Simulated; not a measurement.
# Monolayer SiSeS (1H type, a generated structure): relaxation and tunnelling images, part 2 of 2

The task: relax monolayer SiSeS (1H type, a generated structure) and compute the vacuum tail of its states by energy, as an STM tip samples it.

DFT PBE+D3(BJ), scalar-relativistic, plane waves, PAW. Earlier steps stand in the parts before.

**5. Densities by energy window**

The windows are in eV from the zero of bias; a denser mesh resolves them.

File input.yaml:

```yaml
crystal:
  lattice:
    - [3.2995652368, 0.0, 0.0]
    - [-1.6497826184, 2.8575073165, 0.0]
    - [0.0, 0.0, 20.0631748914]
  atoms:
    - { symbol: Si, position: [0.0, 0.0, 0.5056060242] }
    - { symbol: S, position: [0.3333333333, 0.6666666667, 0.5764577788] }
    - { symbol: Se, position: [0.3333333333, 0.6666666667, 0.4233469377] }
basis:
  ecutwfc: 420
  fft_grid_basis: typed
kpoints:
  mp_grid: { grid: [36, 36, 1] }
hamiltonian:
  xc: pbe
  dispersion: d3bj
scf:
  occupations: { method: gaussian, width: 0.05 }
output:
  forces: true
  eigenvalues: true
  band_densities:
    - { e_range: [-2.0, -1.0] }
    - { e_range: [-1.0, -0.5] }
    - { e_range: [-0.5, -0.25] }
    - { e_range: [-0.25, 0.0] }
    - { e_range: [0.0, 0.25] }
    - { e_range: [0.25, 0.5] }
    - { e_range: [0.5, 1.0] }
    - { e_range: [1.0, 1.5] }
  band_residual_tolerance: 1.0e-05
  write_potential: true
  elf: true
  write_density: true
  volumetric_format: npy
efield:
  axis: 3
  dipole_correction: true
  ramp_width: 0.04
checkpoint:
  read: start.run
  write: ck
  compress: false
  write_wavefunctions: false
  write_every: 100000
```

Run with:

```console
$ dft run input.yaml --threads 1 --pin off --max-ram 2211MiB --backend cpu --events-out ev --progress --plain --runs-dir out
```

Standard output:

```text
Warning: RAYON_NUM_THREADS=1 ignored (pool sized by the plan → 1); use --threads N
Engine: dft, x86_64-unknown-linux-gnu
Pseudopotentials: kind: paw
Pseudopotential: Si, paw, valence charge 4, recommended cutoff 420 eV (normal), Si.paw
Pseudopotential: S, paw, valence charge 6, recommended cutoff 420 eV (normal), S.paw
Pseudopotential: Se, paw, valence charge 16, recommended cutoff 420 eV (normal), Se.paw
Functional definition: PBE
  parameter kappa = 0.804
  parameter beta = 0.06672455060314922
  exchange = pbe_x(kappa = kappa, mu = beta*pi^2/3)
  correlation = pbe_c(beta = beta)
Crystal: 3 atoms, lattice volume = 189.166 Å³
Basis set: ecut = 420 eV, 3751 PW (Γ), exchange–correlation on 48×48×270 points (8 copies of the dense FFT grid, shifted against one another)
Bands: 17, of which v1, the nominal top of the filled ones, is band 13 counted from 1 (12 counted from 0)
Symmetry: 6 space group operations
Space group: P3m1 (ITA 156), of the structure as read, at distance tolerance 5.7e-5 Å
k-points: 127 of 1296 (time reversal used)
Non-local potential: Si, projectors of the file, l = 0: 2, l = 1: 2, l = 2: 2
Non-local potential: S, projectors of the file, l = 0: 2, l = 1: 2, l = 2: 2
Non-local potential: Se, projectors of the file, l = 0: 2, l = 1: 2, l = 2: 3, l = 3: 1
PAW form: soft (Blöchl's): semilocal exchange-correlation on the pseudo side does not see the compensation charge
PAW one-centre angular grid: Si, 110 points (default); XC on 64 Gauss nodes
PAW one-centre angular grid: S, 110 points (default); XC on 64 Gauss nodes
PAW one-centre angular grid: Se, 590 points (default); XC on 64 Gauss nodes
Initial density: read from a saved state, or passed on in memory by an earlier SCF of this step, an earlier step, the calling program or the single point that the run made first
Initial wavefunctions: pseudopotential atomic-orbital guess
Functional: x = pbe(κ = 0.804, μ = 0.2195149727645171), c = pbe(β = 0.06672455060314922)
iter 1 solved again at ethr=7.79e-6 eV; its pass at ethr=3.10e-3 eV (dr2=2.03e-3 eV) is discarded
SCF iter   1: F=—  HF=-7007.705364 eV  |F-HF|=—  |Δ(HF+E_count)|=         —  Δρ=4.42e-4  dr2=1.51e-3  ethr=7.79e-6  p=-0.015 e·Å  D=-1.43e-2 V/Å  ΔV_dip=0.29 eV  dr2_dipole=2.32e-4  V_vac-E_F(+/−)=5.30/5.01 eV  ⟨swp⟩=3.2  Hψ=19635  notcnv=0
efield: sawtooth ramp at fractional position 0.9800 (handed on by an earlier solve), width 0.0400; the density the first Hamiltonian is built on has a dipole p = -0.015 e·Å; the dipole correction subtracts the counter field D = -1.43e-2 V/Å, which shifts the + side's vacuum level by +0.29 eV against the − side's; the planar-averaged density in the ramp window peaks in size at 4.1e-6 e/Å³
preconditioner: auto → LDOS  [metal: Δε(μ)=0.033 eV  Ē_g=9.734 eV  σ=0.050 eV  W_gap=0.36  n_scr=12 (ndim 8)  ℏωp=10.8 eV  f_vac=0.657  D(μ)=0.68/eV (n_scr^D=4)  β→1.0]
SCF iter   2: F=—  HF=-7007.705140 eV  |F-HF|=—  |Δ(HF+E_count)|=   2.24e-4  Δρ=1.58e-4  dr2=1.27e-4  ethr=5.80e-6  p=-0.014 e·Å  D=-1.32e-2 V/Å  ΔV_dip=0.26 eV  dr2_dipole=1.66e-5  V_vac-E_F(+/−)=5.27/5.00 eV  ⟨swp⟩=2.1  Hψ=2742  notcnv=0
SCF iter   3: F=—  HF=-7007.705125 eV  |F-HF|=—  |Δ(HF+E_count)|=   1.46e-5  Δρ=2.32e-5  dr2=3.39e-6  ethr=4.88e-7  p=-0.014 e·Å  D=-1.35e-2 V/Å  ΔV_dip=0.27 eV  dr2_dipole=5.78e-7  V_vac-E_F(+/−)=5.28/5.00 eV  ⟨swp⟩=2.1  Hψ=2828  notcnv=0
SCF iter   4: F=—  HF=-7007.705099 eV  |F-HF|=—  |Δ(HF+E_count)|=   2.57e-5  Δρ=7.12e-6  dr2=1.47e-7  ethr=1.30e-8  p=-0.014 e·Å  D=-1.34e-2 V/Å  ΔV_dip=0.27 eV  dr2_dipole=2.02e-8  V_vac-E_F(+/−)=5.27/5.00 eV  ⟨swp⟩=2.1  Hψ=3256  notcnv=0
SCF iter   5: F=-7007.705099 eV  HF=-7007.705099 eV  |F-HF|=9.78e-10  |Δ(HF+E_count)|=   4.18e-8  Δρ=2.07e-6  dr2=1.51e-8  ethr=3.85e-10  p=-0.014 e·Å  D=-1.35e-2 V/Å  ΔV_dip=0.27 eV  dr2_dipole=2.28e-9  V_vac-E_F(+/−)=5.27/5.00 eV  ⟨swp⟩=17.8  Hψ=20184  notcnv=0
SCF 1 converged in 5 iterations: F = -7007.705099 eV  dr2 = 1.51e-8
NSCF: frozen V_eff on 7 k-points
efield: sawtooth ramp at fractional position 0.9800 (kept from the solve that this one continues, or follows in the run), width 0.0400; the density the first Hamiltonian is built on has a dipole p = -0.014 e·Å; the dipole correction subtracts the counter field D = -1.35e-2 V/Å, which shifts the + side's vacuum level by +0.27 eV against the − side's; the planar-averaged density in the ramp window peaks in size at 4.1e-6 e/Å³
WARN: The input density's exchange-correlation potential varies sharply where the density is thin. Do not read a vacuum level from v_tot or v_xc, or from such a field of the output density. On a cell that repeats whose density bears no net charge and no dipole along the vacuum's axis use v_es (v_loc + v_h of the components); under efield.dipole_correction with no amplitude use v_es + v_field, which holds any external_charges[].barrier, or the levels of the report's work_function block, which leave it out; under a non-zero efield.amplitude the vacuum is tilted and has no level; on a cell that repeats and bears such a dipole with no correction it is tilted too, and efield.dipole_correction with no amplitude gives each side of its ramp a level where efield: is served; in a cell that repeats whose density bears a net charge (total_charge, or a fill off its count) it is curved and has none; of a slab under crystal.periodic whose density bears no net charge use v_es, which has a level on each side, short of where the two are joined; of another it falls or rises all the way out and has none; of a slab beside external_charges read slab_vacuum_level instead, which it has where they leave it neutral. The grid or the basis barely resolves most such structure, and the values can differ between equally converged runs; as a rule a tighter scf.convergence.dr2_threshold does not remove it. Where the density itself ripples (under the LDA too) a higher basis.ecutwfc lessens it. The files hold the spikes' plane waves up to the density's cutoff. Files: v_tot and the like, and their columns of v_z.tsv (output.write_potential); v_xc and the like, and their columns of v_comp_z.tsv (output.write_potential_components); where files of the output density stand in their place, no point of their own thin density is over the threshold below, and this is of outcome.potential() and, of a run that writes arrays (npy), the arrays of these names. Measured: with its Gaussian average of σ = 0.25 Å subtracted twice, the exchange-correlation potential is over 0.1 eV at 3 of the grid points where the equally averaged density (valence and model cores) is under 1e-3 e/Å³, and 0.112 eV at the most among them, at an averaged density of 5.1e-8 e/Å³. See output.write_potential in the manual, Limitations
SCF converged after 5 iterations
Free energy (F): -7007.705099 eV
Harris-Foulkes:  -7007.705099 eV  (|F-HF|=9.78e-10)
Internal energy: -7007.704182 eV  (E = F + TS)
E sigma→0 (E₀):  -7007.704641 eV
Entropy (-TS):   -0.000917 eV (-0.306 meV/atom)
Fermi energy:    -0.949564 eV
Dipole field:    D = -0.013403 V/Å  (p = -0.014011 e·Å, saw-weighted, corrected)
Work function:   Φ+ = 5.2736 eV   Φ− = 5.0047 eV
Levels:          The Fermi level and band energies are counted from a zero that moves with the ramp; work functions are not
--- Per-component energies (eV) ---
  E_band       = -605.573834
  E_kinetic    = 268.051000
  E_local      = -15298.076070  (includes V_loc(G=0)·N_el)
  E_nonlocal   = -543.048882
  E_hartree    = 7494.574309
  E_xc         = -257.039458
  E_vxc        = -233.159497  (∫ρ·V_xc dr)
  E_paw        = -3023.922436  (= ΣΔE_a)
  E_vpaw       = 211.716148  (= ΣTr[D̂ρ^β])
  E_aug_tail   = -0.000580  (compensation charges beyond the density's cutoff)
  E_efield     = 0.000094  (sawtooth field / dipole correction)
  E_vefield    = -0.200223  (∫n·V_field dr)
  E_ewald      = 4352.560210
  E_disp       = -0.802370  (pairwise vdW)
  E_smearing   = -0.000917  (= −TS)
  E_closure    = 0.000000  (closes the sum)
  Σ components = -7007.705099   (vs F -7007.705099, Δ=0.00e0)
--- Forces (eV/Å), atoms counted from 1 ---
  atom   1  Si     0.00000000     0.00000000    -0.08610205
  atom   2  S      0.00000000     0.00000000    -0.01198205
  atom   3  Se     0.00000000     0.00000000     0.09805473
  max |Σ_I F_I| component: 2.94e-5 eV/Å
--- Band table (eV; the first three rows and the last of 127) ---
  k-point 0: bands = ["-48.7405", "-48.7405", "-48.6926", "-48.6926", "-48.6796", "-16.9560", "-15.0306", "-8.4190", "-3.8871", "-2.5736", "-2.5736", "-0.4973", "-0.4973", "0.4888", "2.6728", "2.6728", "3.0973"]
  k-point 1: bands = ["-48.7405", "-48.7405", "-48.6926", "-48.6926", "-48.6796", "-16.9450", "-15.0211", "-8.4116", "-3.8799", "-2.6770", "-2.5946", "-0.6034", "-0.5163", "0.5775", "2.6357", "2.7055", "3.1375"]
  k-point 2: bands = ["-48.7405", "-48.7404", "-48.6926", "-48.6926", "-48.6795", "-16.9120", "-14.9926", "-8.3896", "-3.8588", "-2.9572", "-2.6554", "-0.8726", "-0.5711", "0.7746", "2.5434", "2.7997", "3.2425"]
  k-point 126: bands = ["-48.7383", "-48.7381", "-48.6937", "-48.6936", "-48.6772", "-14.3369", "-13.0090", "-9.7218", "-7.4361", "-6.3417", "-5.4824", "-4.9507", "-1.7899", "-0.2516", "0.8425", "4.5279", "5.7806"]
--- Band densities, each state counted as filled ---
  window                                       electrons  max residual (eV)  cut levels
  e_range: [-2, -1]                             2.271605             3.5e-9           0
  e_range: [-1, -0.5]                           0.595679             3.4e-9           0
  e_range: [-0.5, -0.25]                        0.143519             3.5e-9           0
  e_range: [-0.25, 0]                           0.277778             3.9e-9           0
  e_range: [0, 0.25]                            0.277778             3.2e-6           0
  e_range: [0.25, 0.5]                          0.290123             3.5e-6           0
  e_range: [0.5, 1]                             0.567901             3.4e-6           0
  e_range: [1, 1.5]                             0.376543             3.3e-6           0
```

Wall time 54 s (1 thread of Intel Xeon Platinum 8259CL at 2.50GHz (Skylake/Cascade Lake), shared host); peak memory 0.76 GiB.

From the log: work function 5.27 eV (top face), 5.00 eV (bottom face); dipole along +c -0.014 e·Å per cell.

band_densities.tsv:

```
# window	n_electrons	max_residual_ev	n_cut_levels
# fermi_ev = -0.949564
# range_zeros_ev = -0.949564
# range_zeros_ev: from where a range's energies are measured, in spin up and in spin down where the run solves two channels
e_range_-2_-1	2.271605	3.527e-9	0
e_range_-1_-0.5	0.595679	3.412e-9	0
e_range_-0.5_-0.25	0.143519	3.531e-9	0
e_range_-0.25_0	0.277778	3.908e-9	0
e_range_0_0.25	0.277778	3.183e-6	0
e_range_0.25_0.5	0.290123	3.492e-6	0
e_range_0.5_1	0.567901	3.421e-6	0
e_range_1_1.5	0.376543	3.277e-6	0
```

**6. Tersoff–Hamann images**

Simulated STM (Tersoff–Hamann, s-wave tip, no tip–sample forces).

Images at several biases, each described by its contrast.

```csv
bias,set point (e/Å³),corrugation,brightest over
−2.00 V,5.7 × 10⁻⁴,54 pm,top S atoms
−1.00 V,8.2 × 10⁻⁵,56 pm,top S atoms
−0.50 V,2.4 × 10⁻⁵,1.0 Å,hollow sites
−0.25 V,1.9 × 10⁻⁵,1.0 Å,hollow sites
+0.25 V,2.5 × 10⁻⁵,90 pm,hollow sites
+0.50 V,5.5 × 10⁻⁵,85 pm,hollow sites and Si atoms about 1.4 Å below slab's top atoms
+1.00 V,1.3 × 10⁻⁴,73 pm,Si atoms about 1.4 Å below slab's top atoms and hollow sites
+1.50 V,1.7 × 10⁻⁴,57 pm,Si atoms about 1.4 Å below slab's top atoms and hollow sites
```

The slab has states at the Fermi level, though not all of them need reach the top face. Its work function (top face) is 5.27 eV.

Constant-current image at a set point of 9.0 × 10⁻⁷ e/Å³, bias −0.25 V (filled states), over one surface cell. Columns run along a, rows up along b; exposed atoms at S (0.33, 0.67), Si (0.00, 1.00).

Ten even steps from '0' (0.00 Å) to '9' (1.06 Å):
```
8888877777788888
8887766666778888
8877654456778888
8876432346788898
8765300356788998
8764202467889998
8764334678899998
8765456788999998
8766667889999998
8777778899999998
8877888999999998
8888889999999998
8888899999999998
8888999999999998
8888888888888888
9888888888888888
```

The brightest spots lie over hollow sites; the darkest points are over the top S atoms. The corrugation is 1.1 Å at a mean tip height of 3.5 Å.

Constant-current image at a set point of 5.7 × 10⁻⁸ e/Å³, bias +0.25 V (empty states), over one surface cell. Columns run along a, rows up along b; exposed atoms at S (0.33, 0.67), Si (0.00, 1.00).

Values in pm, 16 rows by 16 columns:
```
71.95 70.92 68.92 66.06 62.60 58.98 55.85 53.99 53.99 55.85 58.98 62.60 66.06 68.92 70.92 71.95
71.03 68.92 65.44 60.71 55.05 49.20 44.50 42.64 44.50 49.20 55.05 60.71 65.44 68.92 71.03 71.73
69.58 66.06 60.71 53.54 44.86 35.79 29.35 29.35 35.79 44.86 53.54 60.71 66.06 69.58 71.33 71.33
67.77 62.60 55.05 44.86 32.01 18.27 11.16 18.27 32.01 44.86 55.05 62.60 67.77 70.77 71.76 70.77
65.81 58.98 49.20 35.79 18.27  0.00  0.00 18.27 35.79 49.20 58.98 65.81 70.14 72.25 72.25 70.14
64.02 55.85 44.50 29.35 11.16  0.00 11.16 29.35 44.50 55.85 64.02 69.53 72.72 73.76 72.72 69.53
62.76 53.99 42.64 29.35 18.27 18.27 29.35 42.64 53.99 62.76 69.04 73.09 75.07 75.07 73.09 69.04
62.30 53.99 44.50 35.79 32.01 35.79 44.50 53.99 62.30 68.77 73.34 76.04 76.94 76.04 73.34 68.77
62.76 55.85 49.20 44.86 44.86 49.20 55.85 62.76 68.77 73.42 76.55 78.11 78.11 76.55 73.42 68.77
64.02 58.98 55.05 53.54 55.05 58.98 64.02 69.04 73.34 76.55 78.51 79.17 78.51 76.55 73.34 69.04
65.81 62.60 60.71 60.71 62.60 65.81 69.53 73.09 76.04 78.11 79.17 79.17 78.11 76.04 73.09 69.53
67.77 66.06 65.44 66.06 67.77 70.14 72.72 75.07 76.94 78.11 78.51 78.11 76.94 75.07 72.72 70.14
69.58 68.92 68.92 69.58 70.77 72.25 73.76 75.07 76.04 76.55 76.55 76.04 75.07 73.76 72.25 70.77
71.03 70.92 71.03 71.33 71.76 72.25 72.72 73.09 73.34 73.42 73.34 73.09 72.72 72.25 71.76 71.33
71.95 71.95 71.73 71.33 70.77 70.14 69.53 69.04 68.77 68.77 69.04 69.53 70.14 70.77 71.33 71.73
72.27 71.95 71.03 69.58 67.77 65.81 64.02 62.76 62.30 62.76 64.02 65.81 67.77 69.58 71.03 71.95
```

The brightest spots lie over hollow sites and the Si atoms about 1.4 Å below the slab's top atoms; the darkest points are over the top S atoms. The corrugation is 79 pm at a mean tip height of 4.5 Å.

**7. More from the same densities**

Decay of the current with height.

Near 4 Å the plane average falls as exp(−3.11 z/Å), a factor of 22 per ångström, which gives an apparent barrier of 9.2 eV (0.952 eV Å² times the slope squared). The vacuum level lies 5.27 eV above zero bias. The apparent barrier is well above that, because the states in the window carry large momentum along the surface and so decay faster than zone-centre states.

Shares of each window's states by atomic plane (%), top plane first:

| window (eV) | states | 1 S | 2 Si | 3 Se |
| --- | --- | --- | --- | --- |
| -2 to -1 | 2.27 | 35 | 18 | 48 |
| -1 to -0.5 | 0.60 | 28 | 16 | 56 |
| -0.5 to -0.25 | 0.14 | 24 | 17 | 59 |
| -0.25 to +0 | 0.28 | 26 | 23 | 51 |
| +0 to +0.25 | 0.28 | 27 | 26 | 48 |
| +0.25 to +0.5 | 0.29 | 28 | 28 | 44 |
| +0.5 to +1 | 0.57 | 32 | 33 | 35 |
| +1 to +1.5 | 0.38 | 30 | 41 | 29 |

**8. What came out**

What follows sums up all 2 parts.

| quantity | value |
| --- | --- |
| work function, top face | 5.27 eV |
| gap of the slab on its mesh | none (metal) |
| corrugation at −0.25 V, tip 3.5 Å up | 1.1 Å |
| corrugation at +0.25 V, tip 4.5 Å up | 79 pm |

At −0.25 V the brightest spots lie over hollow sites; the darkest points are over the top S atoms. At +0.25 V the brightest spots lie over hollow sites and the Si atoms about 1.4 Å below the slab's top atoms; the darkest points are over the top S atoms. A real tip's own states and forces would change the contrast.
